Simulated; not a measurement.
**C2H3BO2: harmonic frequencies at the relaxed geometry from a Python script**

Aim: harmonic frequencies at the relaxed geometry, for C2H3BO2, run from a script. SMILES: C#CB(O)O.

All numbers are computed with an electronic-structure code through its Python package. Level of theory: Hartree-Fock/def2-SVP.

## Step 1: The structure

Bond lengths: C1–C2 1.205 Å, C2–B3 1.535 Å, B3–O4 1.460 Å, B3–O5 1.460 Å, C1–H6 1.058 Å, O4–H7 0.991 Å, O5–H8 0.991 Å. Angles: C1–C2–B3 180.0°, C2–C1–H6 180.0°, C2–B3–O4 120.0°, C2–B3–O5 120.0°, O4–B3–O5 120.0°, B3–O4–H7 104.7°, B3–O5–H8 104.7°.

No structure file is read: the coordinates are typed or built in the script.

## Step 2: The code

Input file run_freq.py:

```python
from dataclasses import dataclass

import dft as az
from ase import Atoms
import numpy as np


@dataclass
class Options:
    basis: str = "def2-SVP"
    functional: str = "hf"


settings = Options()


def main() -> None:
    atoms = Atoms(["C", "C", "B", "O", "O", "H", "H", "H"], positions=[
        [2.1227, 0.2955, 0.0426],
        [0.9525, 0.0238, -0.0531],
        [-0.538, -0.322, -0.1749],
        [-1.1668, -1.1987, 0.8094],
        [-1.319, 0.1982, -1.2939],
        [3.1504, 0.5342, 0.1267],
        [-1.5114, -0.5864, 1.5077],
        [-1.6904, 1.0554, -0.9644],
    ])
    system = az.Crystal.molecule_from_ase(atoms)

    calc = (
        system.calculation()
        .basis(gaussian=settings.basis)
        .functional(settings.functional)
    )
    symbols = [site.symbol for site in system.cartesian_sites]
    start = np.array([site.position_ang for site in system.cartesian_sites], dtype=float)
    r = calc.relax(force_tolerance=0.003).run(threads=1, backend="cpu").report
    end = np.array(r["positions_ang"])

    print("final positions (A) and the move of each atom")
    for symbol, xyz, old in zip(symbols, end, start):
        print(f"{symbol:2s} {xyz[0]:10.5f} {xyz[1]:10.5f} {xyz[2]:10.5f}   {np.linalg.norm(xyz - old):7.4f}")

    minimum = az.Crystal.molecule()
    for symbol, place in zip(symbols, end):
        minimum = minimum.atom(symbol, place.tolist())
    vibrating = minimum.calculation()
    vibrating = vibrating.basis(gaussian=settings.basis)
    vibrating = vibrating.functional(settings.functional).phonons(temperatures=(298.15, 498.15, 100))
    vib = vibrating.run(threads=1, backend="cpu").report["vibrations"]
    sums = vib["harmonic_sums"]
    modes = [m["omega_inv_cm"] for m in sums["modes_at_gamma"] if m["rigid_motion"] == "no"]
    print("frequencies (1/cm):", " ".join(f"{w:.0f}" for w in modes))
    print("imaginary modes:", sum(w < 0 for w in modes), " zero-point energy:", round(sums["zero_point_energy_ev"], 4), "eV")
    print("T (K)   F_vib (eV)   S_vib (meV/K)   C_vib (meV/K)")
    for row in zip(sums["temperatures_k"], sums["vibrational_free_energy_ev"], vib["entropy_ev_per_k"], vib["heat_capacity_ev_per_k"]):
        print(f"{row[0]:6.1f} {row[1]:11.4f} {1000 * row[2]:13.4f} {1000 * row[3]:15.4f}")


if __name__ == "__main__":
    main()
```

## Step 3: The input behind the calls

The engine receives this input (first run):

```yaml
crystal:
  periodic: [false, false, false]
  atoms:
    - { symbol: C, position_ang: [2.1227, 0.2955, 0.0426] }
    - { symbol: C, position_ang: [0.9525, 0.0238, -0.0531] }
    - { symbol: B, position_ang: [-0.538, -0.322, -0.1749] }
    - { symbol: O, position_ang: [-1.1668, -1.1987, 0.8094] }
    - { symbol: O, position_ang: [-1.319, 0.1982, -1.2939] }
    - { symbol: H, position_ang: [3.1504, 0.5342, 0.1267] }
    - { symbol: H, position_ang: [-1.5114, -0.5864, 1.5077] }
    - { symbol: H, position_ang: [-1.6904, 1.0554, -0.9644] }
basis:
  gaussian:
    orbitals: def2-SVP
hamiltonian:
  xc: hf
relax:
  f_tol: 0.003
```

## Step 4: Running it

Command:

```sh
python run_freq.py
```

Output:

```text
final positions (A) and the move of each atom
C     2.11747    0.18978    0.15165    0.1520
C     0.93288    0.12500   -0.00564    0.1135
B    -0.61558    0.01616   -0.16896    0.3470
O    -1.37060   -0.61354    0.75979    0.6216
O    -1.20413    0.55678   -1.24824    0.3793
H     3.17370    0.25403    0.28054    0.3205
H    -0.89113   -0.96905    1.49065    0.7290
H    -2.14262    0.44084   -1.25969    0.8182
frequencies (1/cm): 188 253 443 538 552 606 737 750 833 876 1072 1097 1426 1544 2350 3613 4185 4215
imaginary modes: 0  zero-point energy: 1.5669 eV
T (K)   F_vib (eV)   S_vib (meV/K)   C_vib (meV/K)
 298.1      1.5335        0.3183          0.5070
 398.1      1.4931        0.4896          0.6774
 498.1      1.4358        0.6558          0.8054
```

Wall time 69 s (1 thread of Arm Neoverse V2, shared host); peak memory 0.23 GiB.

## Step 5: What changed from run to run

The engine's inputs for the other runs:

Run 2, against run 1:

```diff
@@ -4,8 +4,8 @@
-    - { symbol: C, position_ang: [2.1227, 0.2955, 0.0426] }
-    - { symbol: C, position_ang: [0.9525, 0.0238, -0.0531] }
-    - { symbol: B, position_ang: [-0.538, -0.322, -0.1749] }
-    - { symbol: O, position_ang: [-1.1668, -1.1987, 0.8094] }
-    - { symbol: O, position_ang: [-1.319, 0.1982, -1.2939] }
-    - { symbol: H, position_ang: [3.1504, 0.5342, 0.1267] }
-    - { symbol: H, position_ang: [-1.5114, -0.5864, 1.5077] }
-    - { symbol: H, position_ang: [-1.6904, 1.0554, -0.9644] }
+    - { symbol: C, position_ang: [2.1174709420042785, 0.18977502492008755, 0.15165178133314944] }
+    - { symbol: C, position_ang: [0.932879062325641, 0.12500139973061966, -0.005644081974544809] }
+    - { symbol: B, position_ang: [-0.6155798884180725, 0.01616418066377838, -0.16896309398189943] }
+    - { symbol: O, position_ang: [-1.3705968508210369, -0.6135402574832507, 0.7597928918775066] }
+    - { symbol: O, position_ang: [-1.204127882861385, 0.5567799191898738, -1.24823563303263] }
+    - { symbol: H, position_ang: [3.1737007957325374, 0.2540317053783622, 0.2805366562930544] }
+    - { symbol: H, position_ang: [-0.8911255676373122, -0.9690491485935334, 1.4906503505876292] }
+    - { symbol: H, position_ang: [-2.1426206103246503, 0.4408371761940623, -1.2596888711022645] }
@@ -17,2 +17,5 @@
-relax:
-  f_tol: 0.003
+phonons:
+  temperatures:
+    t_min: 298.15
+    t_max: 498.15
+    t_step: 100.0
```

## Step 6: What each run gave

One row for each of the 2 runs:

| run | kind of run | energy from run 2 (eV) | SCF cycles in all | CPU time (s) |
| --- | --- | --- | --- | --- |
| 1 | relaxation | 0.0000 | 150 | 21 |
| 2 | phonons | 0.0000 | 444 | 48 |

## Step 7: How the relaxation of run 1 went

Step by step:

```csv
step,energy from step 1 (eV),largest force component (eV/Å)
1,0.0000,3.8043
2,-0.3965,1.8820
3,-0.4183,1.5904
4,-0.5635,0.3481
5,-0.5723,0.2162
6,-0.5830,0.4013
7,-0.7619,0.9384
8,-1.0419,0.8103
9,-1.2440,1.2071
10,-1.4781,0.7423
11,-1.5225,0.1944
12,-1.5238,0.0225
13,-1.5239,0.0160
14,-1.5239,0.0013
```

Step 1 is the start.

Before: Bond lengths: C1–C2 1.205 Å, C2–B3 1.535 Å, B3–O4 1.460 Å, B3–O5 1.460 Å, C1–H6 1.058 Å, O4–H7 0.991 Å, O5–H8 0.991 Å. Angles: C1–C2–B3 180.0°, C2–C1–H6 180.0°, C2–B3–O4 120.0°, C2–B3–O5 120.0°, O4–B3–O5 120.0°, B3–O4–H7 104.7°, B3–O5–H8 104.7°.

After: Bond lengths: C1–C2 1.197 Å, C2–B3 1.561 Å, B3–O4 1.352 Å, B3–O5 1.343 Å, C1–H6 1.066 Å, O4–H7 0.944 Å, O5–H8 0.946 Å. Angles: C1–C2–B3 178.2°, C2–C1–H6 179.3°, C2–B3–O4 121.0°, C2–B3–O5 119.4°, O4–B3–O5 119.6°, B3–O4–H7 115.1°, B3–O5–H8 113.3°.

## Step 8: Harmonic frequencies

Frequencies (cm⁻¹; negative: imaginary): 188, 253, 443, 538, 552, 606, 737, 750, 833, 876, 1072, 1097, 1426, 1544, 2350, 3613, 4185, 4215.

## Step 9: Summary of results

```
                             quantity        value
                        runs compared            2
     moves of the relaxation of run 1           13
               energy gained in run 1     1.524 eV
last largest force component of run 1  0.0013 eV/Å
                    highest frequency    4215 cm⁻¹
                      imaginary modes            0
                    zero-point energy     1.567 eV
```

In words: Run 1: The relaxation took 13 moves; the largest shift is 0.818 Å, of atom 8 (H). So large a move can change the bonding: the results belong to the relaxed structure. All frequencies are real, so the geometry is a minimum. The values are harmonic; measured fundamentals also hold anharmonic shifts, mostly downward for stretches. The frequencies are harmonic and unscaled, in a modest basis. The result belongs to the one conformer reached from this start, and soft torsions count as harmonic oscillators.
